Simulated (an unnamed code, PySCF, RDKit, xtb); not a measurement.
# Which structure has the formula CH3GeInO?, part 2 of 2

Given the formula CH3GeInO and nothing else, which arrangement of the atoms is the most stable in the gas at 298.15 K, and what are its properties?

xtb, the unnamed code and PySCF; isolated molecules.

### 12 c886a at CCSD(T)/def2-SVP

input.yaml

```yaml
basis:
  gaussian: {orbitals: def2-SVP}
crystal:
  periodic: [false, false, false]
  atoms:
    - symbol: C
      position_ang: [1.108858, -0.016922, 0.181694]
    - symbol: Ge
      position_ang: [-0.220256, -1.176825, 0.035880]
    - symbol: In
      position_ang: [-3.371039, 0.452085, -1.018311]
    - symbol: O
      position_ang: [-1.845176, -0.781083, -0.437652]
    - symbol: H
      position_ang: [0.982272, 1.047787, -0.023821]
    - symbol: H
      position_ang: [2.096981, -0.367472, 0.487804]
    - symbol: H
      position_ang: [-0.099938, -2.679360, 0.311086]
total_charge: 0
correlation: {method: ccsd_t, frozen_orbitals: {In: 4, O: 1, Ge: 9, C: 1, H: 0}}
```

Launch:

```
dft run input.yaml --threads 2 --pin off --max-ram 4350MiB --events-out events.jsonl --progress --plain --runs-dir runs
```

The log of the run (excerpt; [...] marks lines left out):

```text
Warning: RAYON_NUM_THREADS=2 ignored (pool sized by the plan → 2); use --threads N
Functional definition: HF
  name "HF"
[...]
1084 factors; integrals over basis functions are off by at most 1.4e-3 eV
[...]
mean field -64727.66382306 eV, -2378.6977715110 hartree, gradient 1.5e-6 eV, S^2 0.000000; 0 other end points of the search recorded, 0 dependent functions left out; unrestricted orbitals would lower it
15 core orbitals not correlated: weight in the atoms' cores, before any rotation towards them, 1.000 or more for the frozen orbitals, at most 0.000 for the correlated occupied ones
reference -64727.66382306 eV, -2378.6977715110 hartree; 20, 20 occupied and 66, 66 virtual orbitals, 1084 factors
second order -16.83151173 eV of doubles, -0.00000000 eV of singles
cycle   1  -16.60324295 eV  change    2.3e-1 eV  update   1.4e-1
[...]
cycle  10  -17.40006939 eV  change    2.7e-5 eV  update   3.3e-5
perturbative correction -0.62587680 eV, -0.0230005483 hartree
Total energy: -64745.68976925 eV, -2379.3602128152 hartree
```

It took 11 s on 2 threads of Arm Neoverse V1, shared host.

For c886a the log finds that unrestricted Hartree-Fock orbitals lie lower, a sign to watch the closed-shell reference there.

### 13 The ranking

Energies in kcal/mol from c913a; G adds the thermal terms to the CCSD(T)/def2-SVP + MP2/def2-TZVPP - MP2/def2-SVP energy.

```tsv
label	SMILES	spin	PBE0-D3(BJ)/def2-SVP	HF/def2-SVP	MP2/def2-SVP	CCSD(T)/def2-SVP + MP2/def2-TZVPP - MP2/def2-SVP	G	share at equilibrium	T1
c913a	[CH2]1[Ge][OH][In]1 ‡	singlet	0.0	0.0	0.0	0.0	0.0	100.0 %	0.015
c886a	[CH2][GeH][O][In] ‡	singlet	14.2	8.7	8.1	9.9	6.8	< 0.1 %	0.016
c944a	[CH2]1[O][In][GeH]1 ‡	singlet	14.3	21.4	18.3	17.8	16.8	< 0.1 %	0.016
```

‡ marks the bonded skeleton alone, with all bonds drawn single: no Lewis structure was assigned that passes a check against the bond lengths.

Lowest found: c913a, `[CH2]1[Ge][OH][In]1` ‡, a singlet of point group C1. Bond lengths: C1–Ge2 1.888 Å, C1–In3 2.444 Å, Ge2–O4 1.907 Å, In3–O4 2.407 Å, O4–H5 0.964 Å, C1–H6 1.106 Å, C1–H7 1.099 Å. Some angles: C1–Ge2–O4 87.5°, Ge2–C1–In3 93.7°, C1–In3–O4 65.5°, Ge2–O4–In3 94.4°, Ge2–C1–H6 116.4°, Ge2–C1–H7 120.2°, In3–C1–H6 84.3°, In3–C1–H7 125.3°, Ge2–O4–H5 116.6°, In3–O4–H5 132.9°.

```xyz
7

C    -3.2323    0.1717   -0.6823
Ge   -2.1415   -1.1986    0.0225
In   -1.3632    1.3282   -1.7519
O    -1.0833   -1.0549   -1.5571
H    -0.3133   -1.6321   -1.6151
H    -3.5931    0.0303   -1.7187
H    -3.9978    0.6469   -0.0538
```

‡ marks the bonded skeleton alone, with all bonds drawn single: no Lewis structure was assigned that passes a check against the bond lengths.

### 14 Density, orbitals and dipole (PBE0/def2-TZVPD)

input.yaml

```yaml
crystal:
  periodic: [false, false, false]
  atoms:
    - symbol: C
      position_ang: [-3.232343, 0.171727, -0.682315]
    - symbol: Ge
      position_ang: [-2.141458, -1.198646, 0.022515]
    - symbol: In
      position_ang: [-1.363239, 1.328183, -1.751925]
    - symbol: O
      position_ang: [-1.083300, -1.054871, -1.557132]
    - symbol: H
      position_ang: [-0.313275, -1.632086, -1.615123]
    - symbol: H
      position_ang: [-3.593093, 0.030341, -1.718696]
    - symbol: H
      position_ang: [-3.997812, 0.646896, -0.053839]
basis:
  gaussian:
    orbitals: def2-TZVPD
hamiltonian:
  xc: pbe0
output:
  forces: true
  orbitals: {seedname: orbitals}
```

Launch:

```
dft run input.yaml --threads 2 --pin off --max-ram 4350MiB --events-out events.jsonl --progress --plain --runs-dir runs
```

The log of the run (excerpt; [...] marks lines left out):

```text
Warning: RAYON_NUM_THREADS=2 ignored (pool sized by the plan → 2); use --threads N
[... 2 set-up lines as earlier in the session ...]
[...]
1450 factors; their error is unknown
[...]
mean field -64816.38841993 eV, -2381.9583403063 hartree, gradient 5.0e-5 eV, S^2 0.000000; 0 other end points of the search recorded, 0 dependent functions left out
[...]
reference -64816.38846061 eV, -2381.9583418014 hartree; 35, 35 occupied and 179, 179 virtual orbitals, 1450 factors
[...]
Atom 2 at    -1.363239     1.328183    -1.751925 Å, force    -0.107840    -0.029652     0.078416 eV/Å
Atom 3 at    -1.083300    -1.054871    -1.557132 Å, force     0.128762    -0.195749    -0.011079 eV/Å
Atom 4 at    -0.313275    -1.632086    -1.615123 Å, force    -0.146955     0.114241     0.032646 eV/Å
Atom 5 at    -3.593093     0.030341    -1.718696 Å, force     0.098823     0.063971     0.254047 eV/Å
Atom 6 at    -3.997812     0.646896    -0.053839 Å, force     0.228074    -0.135892    -0.191042 eV/Å
Dipole moment:     0.182421     0.034162    -0.138009 e Å
```

Wall time 9.9 s (2 threads of Arm Neoverse V1, shared host); peak memory 0.66 GiB.

### 15 Frequencies after a tight-binding relaxation (GFN2-xTB)

start.xyz

```xyz
7
c913a
C     -3.232343     0.171727    -0.682315
Ge    -2.141458    -1.198646     0.022515
In    -1.363239     1.328183    -1.751925
O     -1.083300    -1.054871    -1.557132
H     -0.313275    -1.632086    -1.615123
H     -3.593093     0.030341    -1.718696
H     -3.997812     0.646896    -0.053839
```

Launch:

```
xtb start.xyz --gfn 2 --ohess tight
```

The log of the run (excerpt; [...] marks lines left out):

```text
[...]
         ::                     SUMMARY                     ::
         :::::::::::::::::::::::::::::::::::::::::::::::::::::
         :: total energy             -10.923806884332 Eh    ::
         :: gradient norm              0.000055121559 Eh/a0 ::
         :: HOMO-LUMO gap              2.457081617177 eV    ::
         ::.................................................::
         :: SCC energy               -10.986762848420 Eh    ::
         :: -> isotropic ES            0.036197639381 Eh    ::
         :: -> anisotropic ES          0.000297026268 Eh    ::
         :: -> anisotropic XC          0.001033018931 Eh    ::
         :: -> dispersion             -0.004905565865 Eh    ::
         :: repulsion energy           0.062955964088 Eh    ::
         :: add. restraining           0.000000000000 Eh    ::
         :: total charge              -0.000000000000 e     ::
         :::::::::::::::::::::::::::::::::::::::::::::::::::::
[...]
          | TOTAL ENERGY              -10.923806884332 Eh   |
          | TOTAL ENTHALPY            -10.880755230604 Eh   |
          | TOTAL FREE ENERGY         -10.920805745788 Eh   |
          | GRADIENT NORM               0.000055117424 Eh/α |
[...]
```

### 16 Electronic excitations (TD-PBE0/def2-SVPD)

An in-house driver calls PySCF's response routines at TD-PBE0/def2-SVPD; it has no typed input.

The log of the run:

```text
coarse grid: 33280 points
cycle   1  E = -2379.0493786913  dE = -1.929e+01  |g| = 2.473e+00  |ddm| = 1.515e+01
cycle   2  E = -2322.7578666616  dE =  5.629e+01  |g| = 8.076e+00  |ddm| = 3.864e+01
cycle   3  E = -2381.3791376680  dE = -5.862e+01  |g| = 9.062e-01  |ddm| = 3.794e+01
cycle   4  E = -2381.3842322505  dE = -5.095e-03  |g| = 9.512e-01  |ddm| = 3.106e+00
cycle   5  E = -2381.5413248181  dE = -1.571e-01  |g| = 2.738e-01  |ddm| = 8.917e-01
cycle   6  E = -2381.5638385115  dE = -2.251e-02  |g| = 9.175e-02  |ddm| = 3.979e-01
cycle   7  E = -2381.5660526771  dE = -2.214e-03  |g| = 2.881e-02  |ddm| = 2.148e-01
cycle   8  E = -2381.5662144567  dE = -1.618e-04  |g| = 5.657e-03  |ddm| = 4.919e-02
cycle   9  E = -2381.5662206741  dE = -6.217e-06  |g| = 3.208e-03  |ddm| = 1.183e-02
cycle  10  E = -2381.5662234627  dE = -2.789e-06  |g| = 1.108e-03  |ddm| = 5.277e-03
final grid: 65616 points
cycle  11  E = -2381.5662309480  dE =  6.421e-07  |g| = 1.881e-03  |ddm| = 5.541e-03
cycle  12  E = -2381.5662281773  dE =  2.771e-06  |g| = 3.553e-03  |ddm| = 6.509e-03
cycle  13  E = -2381.5662320621  dE = -3.885e-06  |g| = 1.739e-04  |ddm| = 4.200e-03
cycle  14  E = -2381.5662320674  dE = -5.236e-09  |g| = 6.451e-05  |ddm| = 1.939e-04
cycle  15  E = -2381.5662320683  dE = -8.731e-10  |g| = 1.073e-05  |ddm| = 6.535e-05
converged SCF energy = -2381.5662320683

Static polarisability (au): isotropic 100.817, principal 76.507 91.821 134.124

Singlet excitations
state   eV       nm        f      main configurations
  1   2.7569    449.7   0.01289   H->L 0.95
  2   3.2572    380.6   0.06355   H->L+1 0.94
  3   3.5364    350.6   0.00789   H->L+2 0.99
  4   4.1869    296.1   0.05377   H-1->L 0.96
  5   4.7355    261.8   0.04145   H-1->L+1 0.85
  6   4.8656    254.8   0.03033   H->L+3 0.89
  7   5.1034    242.9   0.06240   H-1->L+2 0.86, H->L+4 0.11
  8   5.2369    236.8   0.25553   H->L+4 0.63, H->L+5 0.15

Triplet excitations (Tamm-Dancoff, eV): 1.9242 2.5046 3.0381
```

The roots found:

```tsv
excited state	energy (eV)	strength
1	2.757	0.0129
2	3.257	0.0635
3	3.536	0.0079
4	4.187	0.0538
5	4.736	0.0415
6	4.866	0.0303
7	5.103	0.0624
8	5.237	0.2555
```

### 17 The cation at the same geometry (PBE0/def2-TZVPD)

input.yaml

```yaml
crystal:
  periodic: [false, false, false]
  atoms:
    - {symbol: C, position_ang: [-3.232343, 0.171727, -0.682315]}
    - {symbol: Ge, position_ang: [-2.141458, -1.198646, 0.022515]}
    - {symbol: In, position_ang: [-1.363239, 1.328183, -1.751925]}
    - {symbol: O, position_ang: [-1.083300, -1.054871, -1.557132]}
    - {symbol: H, position_ang: [-0.313275, -1.632086, -1.615123]}
    - {symbol: H, position_ang: [-3.593093, 0.030341, -1.718696]}
    - {symbol: H, position_ang: [-3.997812, 0.646896, -0.053839]}
basis:
  gaussian: {orbitals: def2-TZVPD}
total_charge: 1
magnetization: {spin_polarized: true, initial_magnetization: 1}
hamiltonian: {xc: pbe0}
```

Launch:

```
dft run input.yaml --threads 2 --pin off --max-ram 4350MiB --events-out events.jsonl --progress --plain --runs-dir runs
```

The log of the run (excerpt; [...] marks lines left out):

```text
Warning: RAYON_NUM_THREADS=2 ignored (pool sized by the plan → 2); use --threads N
[... 2 set-up lines as earlier in the session ...]
[...]
1450 factors; their error is unknown
[...]
mean field -64809.27819989 eV, -2381.6970445393 hartree, gradient 2.3e-5 eV, S^2 0.776653; 0 other end points of the search recorded, 0 dependent functions left out
reference -64809.27823607 eV, -2381.6970458691 hartree; 35, 34 occupied and 179, 180 virtual orbitals, 1450 factors
Total energy: -64809.27823607 eV, -2381.6970458691 hartree
```

It took 15 s on 2 threads of Arm Neoverse V1, shared host; peak memory 0.83 GiB.

Difference from the parent: 7.11 eV.

### 18 The anion at the same geometry (PBE0/def2-TZVPD)

Edit input.yaml of step 17 so:

```diff
@@ -11,5 +11,11 @@
 basis:
-  gaussian: {orbitals: def2-TZVPD}
-total_charge: 1
-magnetization: {spin_polarized: true, initial_magnetization: 1}
-hamiltonian: {xc: pbe0}
+  gaussian:
+    orbitals: def2-TZVPD
+total_charge: -1
+magnetization:
+  spin_polarized: true
+  initial_magnetization: 1
+hamiltonian:
+  xc: {name: PBE0}
+scf:
+  lower_state_search: off
```

Launch:

```
dft run input.yaml --threads 2 --pin off --max-ram 4350MiB --events-out events.jsonl --progress --plain --runs-dir runs
```

The log of the run (excerpt; [...] marks lines left out):

```text
Warning: RAYON_NUM_THREADS=2 ignored (pool sized by the plan → 2); use --threads N
[... 2 set-up lines as earlier in the session ...]
[...]
1450 factors; their error is unknown
[...]
mean field -64816.63346736 eV, -2381.9673456332 hartree, gradient 6.0e-6 eV, S^2 0.761413; 0 other end points of the search recorded, 0 dependent functions left out
reference -64816.63351137 eV, -2381.9673472507 hartree; 36, 35 occupied and 178, 179 virtual orbitals, 1450 factors
Total energy: -64816.63351137 eV, -2381.9673472507 hartree
Checks for a lower state left out: stability, starts, cluster_reference, orbital_swaps, neighbouring_geometries, increment
```

Run time: 12 s. Hardware: 2 threads of Arm Neoverse V1, shared host; peak memory 0.77 GiB.

Parent less the species with the added electron: 0.25 eV.

### 19 The triplet at the same geometry (PBE0/def2-TZVPD)

Edit input.yaml of step 18 so:

```diff
@@ -11,11 +11,4 @@
 basis:
-  gaussian:
-    orbitals: def2-TZVPD
-total_charge: -1
-magnetization:
-  spin_polarized: true
-  initial_magnetization: 1
-hamiltonian:
-  xc: {name: PBE0}
-scf:
-  lower_state_search: off
+  gaussian: {orbitals: def2-TZVPD}
+hamiltonian: {xc: pbe0}
+magnetization: {spin_polarized: true, initial_magnetization: 2}
```

Launch:

```
dft run input.yaml --threads 2 --pin off --max-ram 4350MiB --events-out events.jsonl --progress --plain --runs-dir runs
```

The log of the run (excerpt; [...] marks lines left out):

```text
Warning: RAYON_NUM_THREADS=2 ignored (pool sized by the plan → 2); use --threads N
[... 2 set-up lines as earlier in the session ...]
[...]
1450 factors; their error is unknown
[...]
mean field -64814.45777829 eV, -2381.8873905349 hartree, gradient 2.5e-5 eV, S^2 2.011583; 4 other end points of the search recorded, 0 dependent functions left out
reference -64814.45782223 eV, -2381.8873921494 hartree; 36, 34 occupied and 178, 180 virtual orbitals, 1450 factors
Total energy: -64814.45782223 eV, -2381.8873921494 hartree
```

Wall time 23 s (2 threads of Arm Neoverse V1, shared host); peak memory 0.87 GiB.

It lies 1.93 eV above the singlet.

### 20 Results

The summary covers parts 1 to 2.

```
                                                       quantity                                                                                value
                                         lowest structure found                                                   [CH2]1[Ge][OH][In]1 ‡, singlet, C1
                                                  next finalist                               [CH2][GeH][O][In] ‡, singlet, 6.8 kcal/mol higher in G
                      share at equilibrium, among the finalists                                                                              100.0 %
                                                         funnel  40 starts, 24 minima at GFN2-xTB, 12 screening runs, 3 rescued, 4 relaxed, 3 ranked
harmonic wavenumbers, lowest and highest (PBE0-D3(BJ)/def2-SVP)                                                                    123 and 3893 cm⁻¹
                            rotational constants, same geometry                                                         0.2364, 0.0354, 0.03208 cm⁻¹
                                dipole moment (PBE0/def2-TZVPD)                                                                               1.11 D
                                  HOMO energy (PBE0/def2-TZVPD)                                                                             -5.41 eV
                                  LUMO energy (PBE0/def2-TZVPD)                                                                             -1.66 eV
                                HOMO–LUMO gap (PBE0/def2-TZVPD)                                                                              3.74 eV
                          lowest excitation (TD-PBE0/def2-SVPD)                                                                  2.76 eV (f = 0.013)
                   strongest of the states computed, same level                                                                  5.24 eV (f = 0.256)
            lowest triplet excitation, same level, Tamm-Dancoff                                                                              1.92 eV
                                     vertical ionisation energy                                                                              7.11 eV
                                     vertical electron affinity                                                                              0.25 eV
                                  vertical triplet less singlet                                                                             +1.93 eV
```

What this shows: The search ends on `[CH2]1[Ge][OH][In]1` ‡. The margin of 6.8 kcal/mol over the next finalist is beyond the usual error of the last level; it says nothing of structures that weren't ranked. PBE0-D3(BJ)/def2-SVP, HF/def2-SVP and MP2/def2-SVP already put its bonding pattern lowest among the structures in one piece. Spin-orbit coupling, which matters for elements this heavy, is left out. Lowest found is not proven lowest: the search is finite, and each finalist counts with one conformer. Patterns outside the rules of the enumeration were met only by chance.

‡ marks the bonded skeleton alone, with all bonds drawn single: no Lewis structure was assigned that passes a check against the bond lengths.
